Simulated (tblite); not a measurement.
# CH5ClSi2 (SMILES Cl[SiH]1C[SiH2]1) at GFN2-xTB

What is the electronic atomisation energy of CH5ClSi2 at GFN2-xTB? 

Program for the calculation: tblite 0.8.0.

22 further runs of the same task are left out: 22 set aside as unsound or not needed.

**1. The system as given**

CH5ClSi2 has 9 atoms, charge 0, and is taken as a singlet. As SMILES, `Cl[SiH]1C[SiH2]1`. Geometry: optimised at GFN2-xTB.

Bond lengths: Cl1–Si2 2.036 Å, Si2–C3 1.921 Å, Si2–Si4 2.286 Å, C3–Si4 1.933 Å, Si2–H5 1.457 Å, C3–H6 1.083 Å, C3–H7 1.083 Å, Si4–H8 1.461 Å, Si4–H9 1.460 Å. Some angles: Cl1–Si2–C3 114.8°, Cl1–Si2–Si4 121.2°, C3–Si2–Si4 53.9°, Si2–C3–Si4 72.8°, Si2–Si4–C3 53.4°, Cl1–Si2–H5 106.3°, C3–Si2–H5 118.2°, Si4–Si2–H5 130.6°, Si2–C3–H6 117.7°, Si2–C3–H7 118.2°.

**2. Vibrational wavenumbers at GFN2-xTB**

Contents of input.xyz:

```xyz
9
start geometry
Cl    -0.999053    -0.085330    -2.661438
Si    -0.608329     0.693142    -0.821125
C      0.990977     0.031123     0.012501
Si    -0.506872    -0.641126     1.032540
H     -0.774238     2.136032    -0.942540
H      1.642637     0.749449     0.493509
H      1.590915    -0.689190    -0.530147
H     -0.701878    -2.089026     1.031779
H     -0.634148    -0.105083     2.384921
```

Contents of calc.py:

```python
import json
import numpy as np
from tblite.interface import Calculator
from tblite.interface import symbols_to_numbers
from ase.data import atomic_masses

symbols = list(map(str, np.loadtxt("input.xyz", skiprows=2, usecols=0, dtype=str, ndmin=1)))
numbers = np.array(symbols_to_numbers(symbols))
positions = np.loadtxt("input.xyz", skiprows=2, usecols=(1, 2, 3), ndmin=2) / 0.5291772

calc = Calculator("GFN2-xTB", numbers, positions, charge=0, uhf=0)
calc.set("verbosity", 0)
calc.set("accuracy", 0.01)
res = calc.singlepoint()
h = 0.005  # bohr
n = positions.size
H, D = np.zeros((n, n)), np.zeros((n, 3))
for a in range(n):
    g, d = [], []
    for sign in (1, -1):
        x = positions.ravel().copy()
        x[a] += sign * h
        calc.update(x.reshape(-1, 3))
        y = calc.singlepoint()
        g.append(y.get('gradient').ravel())
        d.append(y.get('dipole'))
    H[a], D[a] = (g[0] - g[1]) / (2 * h), (d[0] - d[1]) / (2 * h)
mass = np.repeat(atomic_masses[numbers], 3)
H = (H + H.T) / 2 / np.sqrt(np.outer(mass, mass))
# project out translations and rotations
com = positions - atomic_masses[numbers] @ positions / atomic_masses[numbers].sum()
T = [np.tile(v, len(numbers)) for v in np.eye(3)] + [np.cross(com, v).ravel() for v in np.eye(3)]
U, sv, _ = np.linalg.svd((np.array(T) * np.sqrt(mass)).T)
Q = U[:, (sv > 1e-3 * sv.max()).sum():]
w, V = np.linalg.eigh(Q.T @ H @ Q)
freq = np.sign(w) * np.sqrt(np.abs(w)) * 5140.487
inten = (((Q @ V).T / np.sqrt(mass)) @ D) ** 2
inten = inten.sum(axis=1) * 974.88
print(f"E = {res.get('energy'):.8f} Eh, max gradient {np.abs(res.get('gradient')).max():.2e} Eh/bohr")
print("mode   frequency/cm^-1   IR/(km/mol)")
for i, (v, s) in enumerate(zip(freq, inten), 1):
    print(f"{i:4d} {v:14.2f} {s:14.3f}")
zpe = freq[freq > 0].sum() / 2 / 219474.63
print(f"imaginary modes: {(freq < -10).sum()}, zero-point energy {zpe:.6f} Eh = {zpe * 627.5095:.4f} kcal/mol")
out = {k: np.asarray(res.get(k)).tolist() for k in ("energy", "gradient", "charges", "dipole", "orbital-energies", "orbital-occupations")}
out.update(symbols=symbols, positions=(positions * 0.529177210903).tolist(), frequencies=freq.tolist(), intensities=inten.tolist(), zpe=zpe)
json.dump(out, open("results.json", "w"))
```

Run with:

```console
python calc.py
```

Output:

```text
E = -12.66616540 Eh, max gradient 2.73e-05 Eh/bohr
mode   frequency/cm^-1   IR/(km/mol)
   1         101.18          3.105
   2         152.69          8.646
   3         324.30         40.369
   4         377.29        179.873
   5         411.11         60.810
   6         450.87         16.964
   7         498.80         26.309
   8         586.85        227.840
   9         596.91         65.466
  10         622.77         95.424
  11         657.97         95.757
  12         737.90        289.593
  13         832.29        129.600
  14         848.76         14.260
  15         972.87          8.519
  16        1423.36          0.850
  17        2249.52         25.773
  18        2262.60        362.357
  19        2266.01        548.133
  20        3038.96         10.750
  21        3049.13         23.170
imaginary modes: 0, zero-point energy 0.051173 Eh = 32.1112 kcal/mol
```

Run time: 1.3 s. Hardware: 1 thread of Intel Xeon at 2.50GHz (Skylake/Cascade Lake), shared host.

**3. The C atom: the energy at GFN2-xTB**

Contents of xtb_job.py:

```python
import json
import numpy as np
from tblite.interface import Calculator

symbols = ["C"]
numbers = np.array([6])
positions = np.array([
    [0.000000, 0.000000, 0.000000],
]) / 0.52917721  # angstrom to bohr

xtb = Calculator("GFN2-xTB", numbers, positions, charge=0, uhf=2)
xtb.set("verbosity", 0)
xtb.set("accuracy", 0.1)
xtb.add("spin-polarization", 1.0)
result = xtb.singlepoint()

print(f"total energy: {result.get('energy'):.8f} Eh")
eps = np.atleast_2d(result.get("orbital-energies")) * 27.211386
occ = np.atleast_2d(result.get("orbital-occupations"))
filled = occ.sum(axis=0) if eps.shape[0] == 1 else occ[0]
homo = np.nonzero(filled > 0.5)[0].max()
print("  MO   occupation   energy/eV")
for i in range(max(0, homo - 4), min(eps.shape[1], homo + 5)):
    print(f"{i + 1:4d} {filled[i]:10.4f} {eps[0, i]:12.4f}")
mu = result.get("dipole") * 2.541746
print(f"Dipole moment: {np.linalg.norm(mu):.4f} D, components " + " ".join(f"{c:.4f}" for c in mu))
q = result.get("charges")
print("Charges:", " ".join(f"{s}{i + 1}={c:+.4f}" for i, (s, c) in enumerate(zip(symbols, q))))
out = {k: np.asarray(result.get(k)).tolist() for k in ("energy", "gradient", "charges", "dipole", "orbital-energies", "orbital-occupations")}
out.update(symbols=symbols, positions=(positions * 0.529177210903).tolist())
json.dump(out, open("results.json", "w"))
```

Run the same way, it converges to -1.83865 Eh (log not shown).

**4. The Cl atom: the energy at GFN2-xTB**

Contents of xtb_job.py:

```python
import json
import numpy as np
from tblite.interface import Calculator

symbols = ["Cl"]
numbers = np.array([17])
positions = np.array([  # bohr
    [0.000000, 0.000000, 0.000000],
])

calculator = Calculator("GFN2-xTB", numbers, positions, charge=0, uhf=1)
calculator.set("verbosity", 0)
calculator.set("accuracy", 0.1)
calculator.add("spin-polarization", 1.0)
res = calculator.singlepoint()

print(f"Energy: {res.get('energy') * 2625.4996:.8f} kJ/mol")
eps = np.atleast_2d(res.get("orbital-energies")) * 27.211386
occ = np.atleast_2d(res.get("orbital-occupations"))
filled = occ.sum(axis=0) if eps.shape[0] == 1 else occ[0]
homo = np.nonzero(filled > 0.5)[0].max()
print("  MO   occupation   energy/eV")
for i in range(max(0, homo - 4), min(eps.shape[1], homo + 5)):
    print(f"{i + 1:4d} {filled[i]:10.4f} {eps[0, i]:12.4f}")
mu = res.get("dipole") * 2.541746
print(f"dipole: {np.linalg.norm(mu):.4f} D, components " + " ".join(f"{c:.4f}" for c in mu))
q = res.get("charges")
print("Charges:", " ".join(f"{s}{i + 1}={c:+.4f}" for i, (s, c) in enumerate(zip(symbols, q))))
out = {k: np.asarray(res.get(k)).tolist() for k in ("energy", "gradient", "charges", "dipole", "orbital-energies", "orbital-occupations")}
out.update(symbols=symbols, positions=(positions * 0.529177210903).tolist())
json.dump(out, open("results.json", "w"))
```

Run the same way, it converges to -4.49055 Eh (log not shown).

**5. The H atom: a single-point energy at GFN2-xTB**

Contents of calc.py:

```python
import json
import numpy as np
from ase import Atoms
from ase.units import Bohr
from tblite.ase import TBLite
from ase.units import Hartree
from ase.units import Debye

mol = Atoms(["H"], positions=Bohr * np.array([
    [0.000000, 0.000000, 0.000000],
]))
start = mol.get_positions()

mol.calc = TBLite(
    method="GFN2-xTB",
    charge=0,
    multiplicity=2,
    accuracy=0.1,
    spin_polarization=1.0,
    verbosity=0,
)
print(f"Potential energy: {mol.get_potential_energy() / Hartree:.6f} Eh")
print(f"Dipole: {np.linalg.norm(mol.get_dipole_moment()) / Debye:.4f} D")
print("Charges:", np.round(mol.get_charges(), 4))
json.dump(dict(energy=mol.get_potential_energy(), forces=mol.get_forces().tolist(), dipole=mol.get_dipole_moment().tolist(), charges=mol.get_charges().tolist(),
               symbols=mol.get_chemical_symbols(), start=start.tolist(), final=mol.positions.tolist()), open("results.json", "w"))
```

Run the same way, it converges to -0.42930 Eh (log not shown).

**6. The Si atom: the energy at GFN2-xTB**

Contents of run.py:

```python
import json
import numpy as np
from tblite.interface import Calculator
from tblite.interface import symbols_to_numbers

geometry = """
Si     0.000000     0.000000     0.000000
"""
lines = [l.split() for l in geometry.strip().splitlines()]
symbols = [l[0] for l in lines]
numbers = np.array(symbols_to_numbers(symbols))
positions = np.array([l[1:4] for l in lines], float) / 0.5291772

xtb = Calculator("GFN2-xTB", numbers, positions, charge=0, uhf=2)
xtb.set("verbosity", 0)
xtb.set("accuracy", 0.1)
xtb.add("spin-polarization", 1.0)
sp = xtb.singlepoint()

print(f"Total energy: {sp.get('energy') * 627.5095:.8f} kcal/mol")
eps = np.atleast_2d(sp.get("orbital-energies")) * 27.211386
occ = np.atleast_2d(sp.get("orbital-occupations"))
filled = occ.sum(axis=0) if eps.shape[0] == 1 else occ[0]
homo = np.nonzero(filled > 0.5)[0].max()
print("  MO   occupation   energy/eV")
for i in range(max(0, homo - 4), min(eps.shape[1], homo + 5)):
    print(f"{i + 1:4d} {filled[i]:10.4f} {eps[0, i]:12.4f}")
mu = sp.get("dipole") * 2.541746
print(f"dipole: {np.linalg.norm(mu):.4f} D, components " + " ".join(f"{c:.4f}" for c in mu))
q = sp.get("charges")
print("Charges:", " ".join(f"{s}{i + 1}={c:+.4f}" for i, (s, c) in enumerate(zip(symbols, q))))
out = {k: np.asarray(sp.get(k)).tolist() for k in ("energy", "gradient", "charges", "dipole", "orbital-energies", "orbital-occupations")}
out.update(symbols=symbols, positions=(positions * 0.529177210903).tolist())
json.dump(out, open("results.json", "w"))
```

Run the same way, it converges to -1.59836 Eh (log not shown).

**7. What came out**

At GFN2-xTB:

```
                                      quantity         value
                        molecule: total energy  -12.66617 Eh
                       molecule: dipole moment        1.81 D
                         molecule: HOMO energy      -9.18 eV
                         molecule: LUMO energy      -6.28 eV
                       molecule: HOMO–LUMO gap       2.90 eV
            molecule: largest force on an atom    0.002 eV/Å
          molecule: lowest harmonic wavenumber      101 cm⁻¹
         molecule: highest harmonic wavenumber     3049 cm⁻¹
                   molecule: zero-point energy  134.4 kJ/mol
                          C atom: total energy   -1.83865 Eh
                         C atom: dipole moment        0.00 D
 C atom: HOMO energy (as the program lists it)     -14.11 eV
              C atom: largest force on an atom    0.000 eV/Å
                         Cl atom: total energy   -4.49055 Eh
                        Cl atom: dipole moment        0.00 D
Cl atom: HOMO energy (as the program lists it)     -13.11 eV
Cl atom: LUMO energy (as the program lists it)      -0.58 eV
             Cl atom: largest force on an atom    0.000 eV/Å
                          H atom: total energy   -0.42930 Eh
                         H atom: dipole moment        0.00 D
              H atom: largest force on an atom    0.000 eV/Å
                         Si atom: total energy   -1.59836 Eh
                        Si atom: dipole moment        0.00 D
Si atom: HOMO energy (as the program lists it)      -5.62 eV
Si atom: LUMO energy (as the program lists it)       0.28 eV
             Si atom: largest force on an atom    0.000 eV/Å
                 electronic atomisation energy     27.042 eV
```

**Reading.** Taking the molecule apart into free atoms costs 27.04 eV (624 kcal/mol), before zero-point energy and without spin-orbit coupling. Tight-binding and semi-empirical models aren't fitted to free atoms, so this value can be far from the true one. All 21 modes (molecule) are real, so the shape is a minimum at this level.
